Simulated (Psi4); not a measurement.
# CH4AlClO (SMILES C[O][AlH][Cl]) at MP2/cc-pVDZ (density fitting with cc-pvdz-jkfit, density fitting for correlation, sweep point 2)

What is the vertical ionisation energy of CH4AlClO at MP2/cc-pVDZ (density fitting with cc-pvdz-jkfit, density fitting for correlation, sweep point 2)? 

The results are computed with Psi4 1.11.

14 further runs of the same task are left out: 12 that didn't finish, 2 set aside as unsound or not needed. Runs told in other sessions of the task aren't counted.

## Step 1: The molecule

The species is CH4AlClO (8 atoms), meant as a singlet with charge 0. SMILES: `C[O][AlH][Cl]`. The shape is that of a PBE0-D4/def2-TZVP optimisation. This is one conformer, not always the lowest.

Bond lengths: C1–O2 1.400 Å, O2–Al3 1.672 Å, Al3–Cl4 2.097 Å, C1–H5 1.094 Å, C1–H6 1.096 Å, C1–H7 1.094 Å, Al3–H8 1.563 Å. Angles: C1–O2–Al3 136.5°, O2–Al3–Cl4 118.9°, O2–C1–H5 109.9°, O2–C1–H6 112.3°, O2–C1–H7 109.8°, O2–Al3–H8 119.8°, Cl4–Al3–H8 121.3°, H5–C1–H6 108.3°, H5–C1–H7 108.0°, H6–C1–H7 108.3°.

## Step 2: The energy at MP2/cc-pVDZ (density fitting with cc-pvdz-jkfit, density fitting for correlation, sweep point 2)

File ch4alclo.dat:

```
memory 1600 MB

molecule m {
  C      0.132200     1.250600     0.263000
  O      0.645300     0.052000    -0.246000
  Al     0.103400    -1.519700    -0.426600
  Cl    -1.829000    -2.007800     0.224400
  H      0.118400     2.012400    -0.522500
  H     -0.886500     1.136200     0.650000
  H      0.770200     1.612600     1.075000
  H      1.038000    -2.593300    -1.072900
  units angstrom
  symmetry c1
}

set {
  basis           cc-pVDZ
  puream          true
  scf_type        df
  num_frozen_docc 12
  df_basis_scf    cc-pvdz-jkfit
}

E, wfn = energy('mp2', return_wfn=True)
```

Run with:

```sh
psi4 -i ch4alclo.dat -o ch4alclo.out -n 1
```

ch4alclo.out:

```text
[...]
  Running in c1 symmetry.
[...]
  Nuclear repulsion =  196.040773346777712
[...]
  Multiplicity = 1
[...]
  Nalpha       = 24
  Nbeta        = 24
[...]
    Number of basis functions: 84
[...]
   @DF-RHF iter   1:  -816.50345305315943   -8.76211e-01   5.18046e-03 ADIIS/DIIS
[...]
   @DF-RHF iter  11:  -816.59528433194316   -3.97904e-12   6.01330e-09 DIIS
[...]
    Orbital Energies [Eh]
    ---------------------
    Doubly Occupied:
       1A   -104.815249     2A    -58.523397     3A    -20.547015
       4A    -11.284457     5A    -10.544055     6A     -8.010890
       7A     -8.008909     8A     -8.008736     9A     -4.936951
      10A     -3.252079    11A     -3.251905    12A     -3.249694
      13A     -1.337499    14A     -1.078612    15A     -0.921980
      16A     -0.662188    17A     -0.621991    18A     -0.617952
      19A     -0.552792    20A     -0.487103    21A     -0.472340
      22A     -0.457283    23A     -0.453414    24A     -0.448460
[...]
  @DF-RHF Final Energy:  -816.59528433194316
   => Energetics <=
    Nuclear Repulsion Energy =            196.0407733467777120
    One-Electron Energy =               -1520.1822176010564363
    Two-Electron Energy =                 507.5461599223355051
    Total Energy =                       -816.5952843319431622
[...]
 Multipole Moments:
 ------------------------------------------------------------------------------------
     Multipole            Electronic (a.u.)      Nuclear  (a.u.)        Total (a.u.)
 ------------------------------------------------------------------------------------
 L = 1.  Multiply by 2.5417464519 to convert [e a0] to [Debye]
 Dipole X            :         -3.3515928            3.5374040            0.1858111
 Dipole Y            :         -6.8138499            7.1758341            0.3619842
 Dipole Z            :         -0.3811132            0.3982387            0.0171255
 Magnitude           :                                                    0.4072488
[...]
```

Run time: 2.4 s. Hardware: 1 thread of Intel Xeon 6975P-C (Granite Rapids), shared host; peak memory 0.29 GiB.

## Step 3: The doublet cation, same level

File ch4alclo.in:

```
memory 1600 mb

molecule m {
  1 2
  C      0.132200     1.250600     0.263000
  O      0.645300     0.052000    -0.246000
  Al     0.103400    -1.519700    -0.426600
  Cl    -1.829000    -2.007800     0.224400
  H      0.118400     2.012400    -0.522500
  H     -0.886500     1.136200     0.650000
  H      0.770200     1.612600     1.075000
  H      1.038000    -2.593300    -1.072900
  symmetry c1
}

set globals {
  reference               uhf
  puream                  true
  scf_type                df
  num_frozen_docc         12
  df_basis_scf            cc-pvdz-jkfit
  maxiter                 100
  soscf                   true
  soscf_start_convergence 0.001
}

energy('mp2/cc-pVDZ')
print_variables()
```

Run with:

```sh
psi4 -i ch4alclo.in -o ch4alclo.out -n 1
```

ch4alclo.out:

```text
[...]
  Running in c1 symmetry.
[...]
  Nuclear repulsion =  196.040773346777712
[...]
  Multiplicity = 2
[...]
  Nalpha       = 24
  Nbeta        = 23
[...]
    Number of basis functions: 84
[...]
   @DF-UHF iter   1:  -816.04584737555297   -4.18605e-01   5.33073e-03 ADIIS/DIIS
[...]
   @DF-UHF iter  44:  -816.19300759045018   -2.27374e-12   7.64240e-09 SOSCF, nmicro=conv
[...]
   @S^2 Observed:                7.583025100E-01
[...]
    Orbital Energies [Eh]
    ---------------------
    Alpha Occupied:
       1A   -105.212609     2A    -58.743825     3A    -20.731764
       4A    -11.433952     5A    -10.940180     6A     -8.425231
       7A     -8.401173     8A     -8.399141     9A     -5.159388
      10A     -3.474719    11A     -3.473178    12A     -3.471112
      13A     -1.516076    14A     -1.480221    15A     -1.078526
      16A     -0.901215    17A     -0.897305    18A     -0.824898
      19A     -0.817714    20A     -0.779152    21A     -0.778698
      22A     -0.681566    23A     -0.630301    24A     -0.614723
    Alpha Virtual:
      25A     -0.118224    26A     -0.097765    27A     -0.033758
[...]
  @DF-UHF Final Energy:  -816.19300759045018
   => Energetics <=
    Nuclear Repulsion Energy =            196.0407733467777120
    One-Electron Energy =               -1507.9047360387789922
    Two-Electron Energy =                 495.6709551015509874
    Total Energy =                       -816.1930075904501791
  UHF NO Occupations:
  HONO-2 :   22  A 1.9991753
  HONO-1 :   23  A 1.9969591
  HONO-0 :   24  A 1.0000000
  LUNO+0 :   25  A 0.0030409
  LUNO+1 :   26  A 0.0008247
[...]
 Multipole Moments:
 ------------------------------------------------------------------------------------
     Multipole            Electronic (a.u.)      Nuclear  (a.u.)        Total (a.u.)
 ------------------------------------------------------------------------------------
 L = 1.  Multiply by 2.5417464519 to convert [e a0] to [Debye]
 Dipole X            :         -4.7449394            3.5374040           -1.2075355
 Dipole Y            :         -8.2234396            7.1758341           -1.0476055
 Dipole Z            :         -0.1795478            0.3982387            0.2186909
 Magnitude           :                                                    1.6135194
[...]
```

Run time: 8.1 s. Hardware: 1 thread of Intel Xeon 6975P-C (Granite Rapids), shared host; peak memory 0.29 GiB.

## Step 4: Results

At MP2/cc-pVDZ (density fitting with cc-pvdz-jkfit, density fitting for correlation, sweep point 2), 12 core orbitals frozen:

| quantity | value |
| --- | --- |
| singlet CH4AlClO: total energy | -817.11728 Eh |
| singlet CH4AlClO: HOMO energy (Hartree–Fock orbitals) | -12.20 eV |
| singlet CH4AlClO: LUMO energy (Hartree–Fock orbitals) | 2.02 eV |
| singlet CH4AlClO: HOMO–LUMO gap (Hartree–Fock orbitals) | 14.22 eV |
| singlet CH4AlClO: correlation energy (12 core orbitals frozen) | -522.0 mEh |
| doublet cation: total energy | -816.68818 Eh |
| doublet cation: HOMO energy (Hartree–Fock orbitals) (highest over α and β) | -16.71 eV |
| doublet cation: LUMO energy (Hartree–Fock orbitals) (lowest over α and β) | -9.54 eV |
| doublet cation: correlation energy (12 core orbitals frozen) | -495.2 mEh |
| doublet cation: ⟨S²⟩ of the reference determinant | 0.758 |
| vertical ionisation energy (to the doublet cation) | 11.676 eV |

**Reading.** The vertical ionisation energy comes to 11.68 eV (1127 kJ/mol).
